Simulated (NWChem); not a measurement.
# the pair C2H3Al···SiNH2Cl, step by step

We compute a single-point energy (singlet C2H5AlClNSi, BLYP/cc-pVDZ), then the energy (singlet C2H3Al, BLYP/cc-pVDZ), then the energy (singlet SiNH2Cl, BLYP/cc-pVDZ), then a single-point energy (singlet C2H3Al, BLYP/cc-pVDZ), then a single-point energy (singlet SiNH2Cl, BLYP/cc-pVDZ) of C2H5AlClNSi and its partners. 

The calculation is run with NWChem 7.3.0.

### Step 1. Starting point

The species is C2H5AlClNSi (11 atoms), meant as a singlet with charge 0. The two molecules were placed rigidly side by side, at 0.9 times their contact distance; the pair isn't optimised.

Bond lengths: C1–C2 1.211 Å, C2–Al3 1.906 Å, N7–Si8 1.701 Å, Si8–Cl9 2.104 Å, C1–H4 1.067 Å, Al3–H5 1.580 Å, Al3–H6 1.580 Å, N7–H10 1.009 Å, N7–H11 1.010 Å. Angles: C1–C2–Al3 179.9°, N7–Si8–Cl9 98.2°, C2–C1–H4 180.0°, C2–Al3–H5 118.8°, C2–Al3–H6 118.8°, Si8–N7–H10 121.0°, Si8–N7–H11 126.0°, H5–Al3–H6 122.4°, H10–N7–H11 113.0°.

### Step 2. The energy at BLYP/cc-pVDZ (run 1)

The input, geom.nw:

```
start geom
title "C2H5AlClNSi"
memory stack 880 mb heap 220 mb global 1100 mb
charge 0

geometry units angstrom noautosym nocenter noautoz
  C     -0.799830    -1.626930    -0.290400
  C     -0.273130    -0.553530    -0.098500
  Al     0.557770     1.134870     0.202700
  H     -1.264030    -2.572430    -0.459700
  H      1.349670     1.815370    -0.982800
  H      0.429570     1.802670     1.628700
  N     -1.551290     4.075990     1.597620
  Si    -1.592880     3.956610    -0.098240
  Cl    -2.045160     5.965950    -0.529810
  H     -1.353930     3.269740     2.171330
  H     -1.711430     4.914260     2.137070
end

basis spherical bse
  * library cc-pVDZ
end

dft
  xc becke88 lyp
  grid fine
  convergence energy 1e-08
  iterations 100
  mulliken
  print low
end

task dft
```

Launch:

```sh
$ nwchem geom.nw > geom.out
```

Output:

```text
[...]
 d= 0,ls=0.0,diis     1  -1125.9249262239 -1.45D+03  1.18D-02  7.38D-01     9.8
[...]
 d= 0,ls=0.0,diis    13  -1126.0132710355 -6.27D-10  1.27D-07  2.39D-10    94.2
         Total DFT energy =    -1126.013271035506
      One electron energy =    -2191.579531641197
           Coulomb energy =      832.483032338933
    Exchange-Corr. energy =      -87.319531720456
 Nuclear repulsion energy =      320.402759987214
[...]
      Total Density - Mulliken Population Analysis
     ---------------------------------------------
    Atom       Charge   Shell Charges
 -----------   ------   -------------------------------------------------------
    1 C    6     6.06   2.02  0.67  0.72  2.02  0.62  0.02
    2 C    6     5.92   2.01  0.69  0.73  2.00  0.46  0.02
    3 Al  13    12.79   2.00  2.04  0.76  0.29  6.02  1.04  0.45  0.19
    4 H    1     1.05   0.74  0.28  0.03
    5 H    1     1.10   0.72  0.37  0.01
    6 H    1     1.14   0.73  0.40  0.01
    7 N    7     7.13   2.01  0.76  0.60  2.47  1.29  0.01
    8 Si  14    13.75   2.00  2.03  0.97  0.74  6.01  1.14  0.59  0.27
    9 Cl  17    17.23   2.00  2.04  0.97  0.92  6.01  3.08  2.20  0.02
   10 H    1     0.90   0.72  0.13  0.06
[...]
```

Wall time 95 s (1 thread of Intel Xeon Platinum 8559C (Emerald Rapids), shared host); peak memory 0.12 GiB.

### Step 3. C2H3Al: a single-point energy at BLYP/cc-pVDZ (run 2)

The input, c2h3al.nw:

```
start c2h3al
title "C2H3Al"
memory total 2200 mb
charge 0

geometry units bohr noautosym nocenter noautoz
C   -1.51145965  -3.07445212  -0.54877647
C   -0.51614090  -1.04602010  -0.18613802
Al   1.05403254   2.14459349   0.38304749
H   -2.38867051  -4.86118817  -0.86870710
H    2.55050666   3.43055211  -1.85722284
H    0.81176965   3.40655259   3.07779694
end

basis spherical bse
* library cc-pVDZ
end

dft
xc becke88 lyp
grid fine
convergence energy 1e-08
iterations 100
mulliken
noprint "final vectors analysis"
end

task dft
```

Launch:

```sh
$ nwchem c2h3al.nw > c2h3al.out
```

Output:

```text
[...]
          Wavefunction type:  closed shell.
          No. of atoms     :     6
          No. of electrons :    28
[...]
          Charge           :     0
          Spin multiplicity:     1
[...]
          AO basis - number of functions:    61
[...]
              XC Information
              --------------
                    Becke 1988 Exchange Functional  1.000
              Lee-Yang-Parr Correlation Functional  1.000
[...]
 d= 0,ls=0.0,diis     1   -320.2949081904 -3.90D+02  1.38D-02  2.86D-01     1.7
[...]
 d= 0,ls=0.0,diis    11   -320.3313118028 -2.40D-10  1.52D-07  5.86D-11    12.9
         Total DFT energy =     -320.331311802786
      One electron energy =     -578.551949461693
           Coulomb energy =      219.312563668076
    Exchange-Corr. energy =      -30.502388220558
 Nuclear repulsion energy =       69.410462211389
[...]
      Total Density - Mulliken Population Analysis
     ---------------------------------------------
    Atom       Charge   Shell Charges
 -----------   ------   -------------------------------------------------------
    1 C    6     6.04   2.02  0.67  0.71  2.02  0.61  0.02
    2 C    6     5.94   2.01  0.69  0.74  2.00  0.48  0.02
    3 Al  13    12.76   2.00  2.04  0.77  0.31  6.02  1.03  0.40  0.18
    4 H    1     1.05   0.74  0.27  0.03
    5 H    1     1.11   0.72  0.38  0.01
    6 H    1     1.11   0.72  0.38  0.01
[...]
```

It took 14 s on 1 thread of Intel Xeon Platinum 8559C (Emerald Rapids), shared host; peak memory 0.11 GiB.

### Step 4. SiNH2Cl: the energy at BLYP/cc-pVDZ (run 3)

The input, job.nw:

```
start job
title "ClH2NSi"
memory stack 880 mb heap 220 mb global 1100 mb

geometry noautosym nocenter noautoz
  N       -1.551290       4.075990       1.597620
  Si      -1.592880       3.956610      -0.098240
  Cl      -2.045160       5.965950      -0.529810
  H       -1.353930       3.269740       2.171330
  H       -1.711430       4.914260       2.137070
end

basis spherical bse
  * library cc-pVDZ
end

dft
  xc becke88 lyp
  grid fine
  convergence energy 1e-08
  maxiter 100
  mulliken
  noprint "final vectors analysis"
end

task dft energy
```

Launch:

```sh
$ nwchem job.nw > job.out
```

Output:

```text
[...]
          Wavefunction type:  closed shell.
          No. of atoms     :     5
          No. of electrons :    40
[...]
          Charge           :     0
          Spin multiplicity:     1
[...]
          AO basis - number of functions:    60
[...]
              XC Information
              --------------
                    Becke 1988 Exchange Functional  1.000
              Lee-Yang-Parr Correlation Functional  1.000
[...]
 d= 0,ls=0.0,diis     1   -805.6296778101 -9.37D+02  1.81D-02  4.40D-01     2.7
[...]
 d= 0,ls=0.0,diis    11   -805.6784724929 -4.95D-10  2.08D-07  3.89D-10    19.3
         Total DFT energy =     -805.678472492915
      One electron energy =    -1374.159767810100
           Coulomb energy =      493.912551118007
    Exchange-Corr. energy =      -56.821609286134
 Nuclear repulsion energy =      131.390353485312
[...]
      Total Density - Mulliken Population Analysis
     ---------------------------------------------
    Atom       Charge   Shell Charges
 -----------   ------   -------------------------------------------------------
    1 N    7     7.14   2.01  0.76  0.60  2.47  1.30  0.01
    2 Si  14    13.78   2.00  2.03  0.98  0.79  6.01  1.11  0.60  0.27
    3 Cl  17    17.25   2.00  2.03  0.97  0.92  6.01  3.08  2.21  0.02
    4 H    1     0.91   0.72  0.13  0.06
    5 H    1     0.92   0.72  0.14  0.06
[...]
```

Run time: 20 s. Hardware: 1 thread of Intel Xeon Platinum 8559C (Emerald Rapids), shared host; peak memory 0.11 GiB.

### Step 5. C2H3Al among ghost functions: the energy at BLYP/cc-pVDZ (with ghost functions) (run 4)

The input, c2h3al.nw:

```
echo
start c2h3al
title "C2H3Al BLYP"
memory stack 880 mb heap 220 mb global 1100 mb
charge 0

geometry units angstrom noautosym nocenter noautoz
  C     -0.799830    -1.626930    -0.290400
  C     -0.273130    -0.553530    -0.098500
  Al     0.557770     1.134870     0.202700
  H     -1.264030    -2.572430    -0.459700
  H      1.349670     1.815370    -0.982800
  H      0.429570     1.802670     1.628700
  bqN     -1.551290     4.075990     1.597620
  bqSi    -1.592880     3.956610    -0.098240
  bqCl    -2.045160     5.965950    -0.529810
  bqH     -1.353930     3.269740     2.171330
  bqH     -1.711430     4.914260     2.137070
end

basis spherical bse
  C library cc-pVDZ
  Al library cc-pVDZ
  H library cc-pVDZ
  bqN library N cc-pVDZ
  bqSi library Si cc-pVDZ
  bqCl library Cl cc-pVDZ
  bqH library H cc-pVDZ
end

dft
  xc becke88 lyp
  mult 1
  grid fine
  convergence energy 1e-08
  maxiter 100
  mulliken
  print low
end

task dft energy
```

Launch:

```sh
$ nwchem c2h3al.nw > c2h3al.out
```

Output:

```text
[...]
 d= 0,ls=0.0,diis     1   -320.2950967795 -3.90D+02  7.06D-03  2.87D-01     7.4
[...]
 d= 0,ls=0.0,diis    11   -320.3315859489 -2.45D-10  7.75D-08  5.88D-11    70.8
         Total DFT energy =     -320.331585948871
      One electron energy =     -578.542393943141
           Coulomb energy =      219.301680038073
    Exchange-Corr. energy =      -30.501339254252
 Nuclear repulsion energy =       69.410467210449
[...]
      Total Density - Mulliken Population Analysis
     ---------------------------------------------
    Atom       Charge   Shell Charges
 -----------   ------   -------------------------------------------------------
    1 C    6     6.06   2.02  0.67  0.72  2.02  0.61  0.02
    2 C    6     5.92   2.01  0.69  0.73  2.00  0.47  0.02
    3 Al  13    12.76   2.00  2.04  0.77  0.30  6.02  1.03  0.41  0.18
    4 H    1     1.05   0.74  0.27  0.03
    5 H    1     1.11   0.72  0.38  0.01
    6 H    1     1.10   0.72  0.37  0.01
    7 X    0    -0.00   0.00  0.00 -0.00 -0.00 -0.00 -0.00
    8 X    0    -0.00   0.00  0.00 -0.00 -0.00 -0.00 -0.00 -0.00  0.00
    9 X    0     0.00  -0.00  0.00 -0.00  0.00  0.00 -0.00  0.00 -0.00
   10 X    0     0.01  -0.00  0.01 -0.00
[...]
```

Wall time 71 s (1 thread of Intel Xeon Platinum 8559C (Emerald Rapids), shared host); peak memory 0.12 GiB.

### Step 6. SiNH2Cl among ghost functions: a single-point energy at BLYP/cc-pVDZ (with ghost functions) (run 5)

The input, m1.nw:

```
start m1
title "ClH2NSi BLYP"
memory stack 880 mb heap 220 mb global 1100 mb
charge 0

geometry noautosym nocenter noautoz
   N       -1.551290       4.075990       1.597620
   Si      -1.592880       3.956610      -0.098240
   Cl      -2.045160       5.965950      -0.529810
   H       -1.353930       3.269740       2.171330
   H       -1.711430       4.914260       2.137070
   bqC     -0.799830    -1.626930    -0.290400
   bqC     -0.273130    -0.553530    -0.098500
   bqAl     0.557770     1.134870     0.202700
   bqH     -1.264030    -2.572430    -0.459700
   bqH      1.349670     1.815370    -0.982800
   bqH      0.429570     1.802670     1.628700
end

basis spherical bse
   N library cc-pVDZ
   Si library cc-pVDZ
   Cl library cc-pVDZ
   H library cc-pVDZ
   bqC library C cc-pVDZ
   bqAl library Al cc-pVDZ
   bqH library H cc-pVDZ
end

dft
   xc becke88 lyp
   grid fine
   convergence energy 1e-08
   maxiter 100
   mulliken
   print low
end

task dft energy
```

Launch:

```sh
$ nwchem m1.nw > m1.out
```

Output:

```text
[...]
 d= 0,ls=0.0,diis     1   -805.6307116191 -9.37D+02  9.02D-03  4.42D-01     8.3
[...]
 d= 0,ls=0.0,diis    11   -805.6796408631 -5.13D-10  8.23D-08  2.15D-10    74.6
         Total DFT energy =     -805.679640863128
      One electron energy =    -1374.102389184771
           Coulomb energy =      493.850088108714
    Exchange-Corr. energy =      -56.817693272382
 Nuclear repulsion energy =      131.390353485312
[...]
      Total Density - Mulliken Population Analysis
     ---------------------------------------------
    Atom       Charge   Shell Charges
 -----------   ------   -------------------------------------------------------
    1 N    7     7.14   2.01  0.76  0.60  2.47  1.30  0.01
    2 Si  14    13.75   2.00  2.03  0.98  0.77  6.01  1.12  0.58  0.27
    3 Cl  17    17.25   2.00  2.04  0.97  0.92  6.01  3.08  2.22  0.02
    4 H    1     0.91   0.72  0.13  0.06
    5 H    1     0.92   0.72  0.14  0.06
    6 X    0    -0.00  -0.00  0.00 -0.00 -0.00 -0.00 -0.00
    7 X    0    -0.00   0.00  0.00  0.00  0.00 -0.00  0.00
    8 X    0     0.03  -0.00 -0.00 -0.00  0.02 -0.00 -0.00  0.02 -0.00
    9 X    0    -0.00  -0.00 -0.00  0.00
   10 X    0    -0.00   0.00 -0.00 -0.00
[...]
```

Run time: 75 s. Hardware: 1 thread of Intel Xeon Platinum 8559C (Emerald Rapids), shared host; peak memory 0.12 GiB.

### Step 7. Results

| quantity | value |
| --- | --- |
| run 1, BLYP/cc-pVDZ: total energy | -1126.01327 Eh |
| C2H3Al: total energy | -320.33131 Eh |
| C2H3Al: dipole moment | 0.62 D |
| SiNH2Cl: total energy | -805.67847 Eh |
| SiNH2Cl: dipole moment | 2.91 D |
| C2H3Al among ghost functions: total energy | -320.33159 Eh |
| SiNH2Cl among ghost functions: total energy | -805.67964 Eh |
| interaction energy of the rigid parts C2H3Al and SiNH2Cl (parts in their own basis; closest atoms 2.37 Å apart) | -0.095 eV |
| interaction energy of the rigid parts C2H3Al and SiNH2Cl (parts in the whole basis, counterpoise; closest atoms 2.37 Å apart) | -0.056 eV |

The interaction energy of the rigid parts C2H3Al and SiNH2Cl (parts in their own basis; closest atoms 2.37 Å apart) is −0.09 eV (−2.2 kcal/mol): the parts attract. Without counterpoise this holds the superposition error of the basis. The interaction energy of the rigid parts C2H3Al and SiNH2Cl (parts in the whole basis, counterpoise; closest atoms 2.37 Å apart) is −0.06 eV (−1.3 kcal/mol): the parts attract. The basis-set superposition error is 3.8 kJ/mol. Mulliken charges (C2H3Al) run from -0.11 on H5 to +0.24 on Al3. Mulliken charges (SiNH2Cl) run from -0.25 on Cl3 to +0.22 on Si2; they depend strongly on the basis.
